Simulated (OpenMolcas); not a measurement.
# SiCl3O (SMILES [O][Si](Cl)(Cl)Cl), step by step

Wanted: the energy (ROHF/ANO-RCC-MB), then the energy (CASSCF(3,3)/ANO-RCC-VDZP), then the energy along one coordinate (CASPT2(3,3)/ANO-RCC-VDZP), then the energy along one coordinate (SC-NEVPT2(3,3)/ANO-RCC-VDZP), then an energy scan (MC-PDFT[tPBE](3,3)/ANO-RCC-VDZP) of SiCl3O. 

The calculation is run with OpenMolcas 26.06.

## Step 1: The molecule

SiCl3O: 5 atoms, total charge 0, spin state doublet. SMILES: `[O][Si](Cl)(Cl)Cl`. The coordinates come from a PBE0-D4/def2-TZVP relaxation.

Bond lengths: O1–Si2 1.645 Å, Si2–Cl3 2.018 Å, Si2–Cl4 2.020 Å, Si2–Cl5 2.018 Å. Angles: O1–Si2–Cl3 111.8°, O1–Si2–Cl4 100.7°, O1–Si2–Cl5 111.8°, Cl3–Si2–Cl4 111.9°, Cl3–Si2–Cl5 108.6°, Cl4–Si2–Cl5 111.9°.

## Step 2: The energy at ROHF/ANO-RCC-MB (DKH2) (run 1)

struct.xyz

```xyz
5

O      0.815000    -1.070800     1.039300
Si     0.038600    -0.018800     0.041000
Cl    -1.536500     0.855600     0.950500
Cl    -0.542800    -1.265500    -1.438700
Cl     1.275600     1.425900    -0.633600
```

step1.input

```
* Cl3OSi Hartree-Fock

&GATEWAY
 Coord=struct.xyz
 Basis=ANO-RCC-MB
 Group=NoSym

&SEWARD

&SCF
 UHF
 Spin=2
 PrOrbitals=0

&RASSCF
 FileOrb=$Project.UnaOrb
 Spin=2
 Nactel=1 0 0
 Inactive=36
 Ras2=1
 OutOrbitals=Canonical
 OrbListing=Nothing
```

On the command line:

```
$ export MOLCAS_MEM=1860
$ pymolcas step1.input > step1.log
```

Log (excerpt; [...] marks lines left out):

```text
--- Start Module: gateway ---
[...]
--- Stop Module: gateway /rc=_RC_ALL_IS_WELL_ ---
[...]
      Basis functions           41
[...]
--- Start Module: scf ---
[...]
       Convergence after  15 Iterations
[...]
::    Total SCF energy                              -1747.0408809930
[...]
      Total spin, S                                     0.5020797486
[...]
--- Stop Module: scf /rc=_RC_ALL_IS_WELL_ ---
[...]
--- Start Module: rasscf ---
[...]
      Number of active orbitals                  1
[...]
      Spin quantum number                      0.5
[...]
      Active orbitals                            1
[...]
      Number of CSFs                             1
[...]
      Number of root(s) required                 1
[...]
      Convergence after 11 iterations
[...]
      printout of CI-coefficients larger than  0.05 for root  1
      energy=   -1747.039939
      conf/sym  1     Coeff  Weight
             1  u   1.00000 1.00000
      Natural orbitals and occupation numbers for root  1
      sym 1:   1.000000
      ************************************************************************************************************************
      *                                                    Final results                                                     *
[...]
::    RASSCF root number  1 Total energy:  -1747.03993935
[...]
      Total electronic charge=   73.000000
      Total            charge=   -0.000000
[...]
      Dipole Moment (debye):
      Origin of the operator (angstrom)=   -0.0940    0.1201   -0.1441
                   X= -1.0019E-02               Y=  2.5675E-01               Z=  7.4415E-02           Total=  2.6750E-01
      Quadrupole Moment (debye*angstrom):
[...]
--- Stop Module: rasscf /rc=_RC_ALL_IS_WELL_ ---
[...]
```

Wall time 8.1 s (1 thread of Intel Xeon Platinum 8259CL at 2.50GHz (Skylake/Cascade Lake), shared host); peak memory 0.38 GiB.

## Step 3: A single-point energy at CASSCF(3,3)/ANO-RCC-VDZP (DKH2, RICD fitting) (run 2)

struct.xyz is that of step 2.

step2.input

```
&GATEWAY
  Coord = struct.xyz
  Basis = ANO-RCC-MB
  Group = NoSym

&SEWARD

&RASSCF
  FileOrb = $CurrDir/step1.RasOrb
  Alter = 2
  1 26 36
  1 38 41
  Spin = 2
  Nactel = 3 0 0
  Inactive = 35
  Ras2 = 3
  OrbListing = Nothing
>>> COPY $Project.RunFile RUNFIL1
>>> COPY $Project.RasOrb INPORB

&GATEWAY
  Coord = struct.xyz
  Basis = ANO-RCC-VDZP
  Group = NoSym
  RICD

&SEWARD
>>> COPY $Project.RunFile RUNFIL2

&EXPBAS

&RASSCF
  FileOrb = $Project.ExpOrb
  Spin = 2
  Nactel = 3 0 0
  Inactive = 35
  Ras2 = 3
  OrbListing = Nothing
  OrbAppear = Compact
```

On the command line:

```
$ export MOLCAS_MEM=1860
$ pymolcas step2.input > step2.log
```

Log (excerpt; [...] marks lines left out):

```text
--- Start Module: gateway ---
[...]
      Basis functions           41
[...]
      Number of active orbitals                  3
[...]
      Spin quantum number                      0.5
[...]
      Active orbitals                            3
[...]
      Number of CSFs                             8
[...]
      Number of root(s) required                 1
[...]
      Convergence after 16 iterations
[...]
      printout of CI-coefficients larger than  0.05 for root  1
      energy=   -1747.053085
      conf/sym  111     Coeff  Weight
             1  2u0   0.99438 0.98879
             8  0u2   0.09492 0.00901
      Natural orbitals and occupation numbers for root  1
      sym 1:   1.979783   0.999998   0.020218
      ************************************************************************************************************************
      *                                                    Final results                                                     *
[...]
::    RASSCF root number  1 Total energy:  -1747.05308531
[...]
      Basis functions           86
[...]
      Convergence after 15 iterations
[...]
::    RASSCF root number  1 Total energy:  -1747.43284190
[...]
      Total electronic charge=   73.000000
      Total            charge=   -0.000000
[...]
```

It took 21 s on 1 thread of Intel Xeon Platinum 8259CL at 2.50GHz (Skylake/Cascade Lake), shared host; peak memory 0.39 GiB.

(Continued in part 2 of 4.)
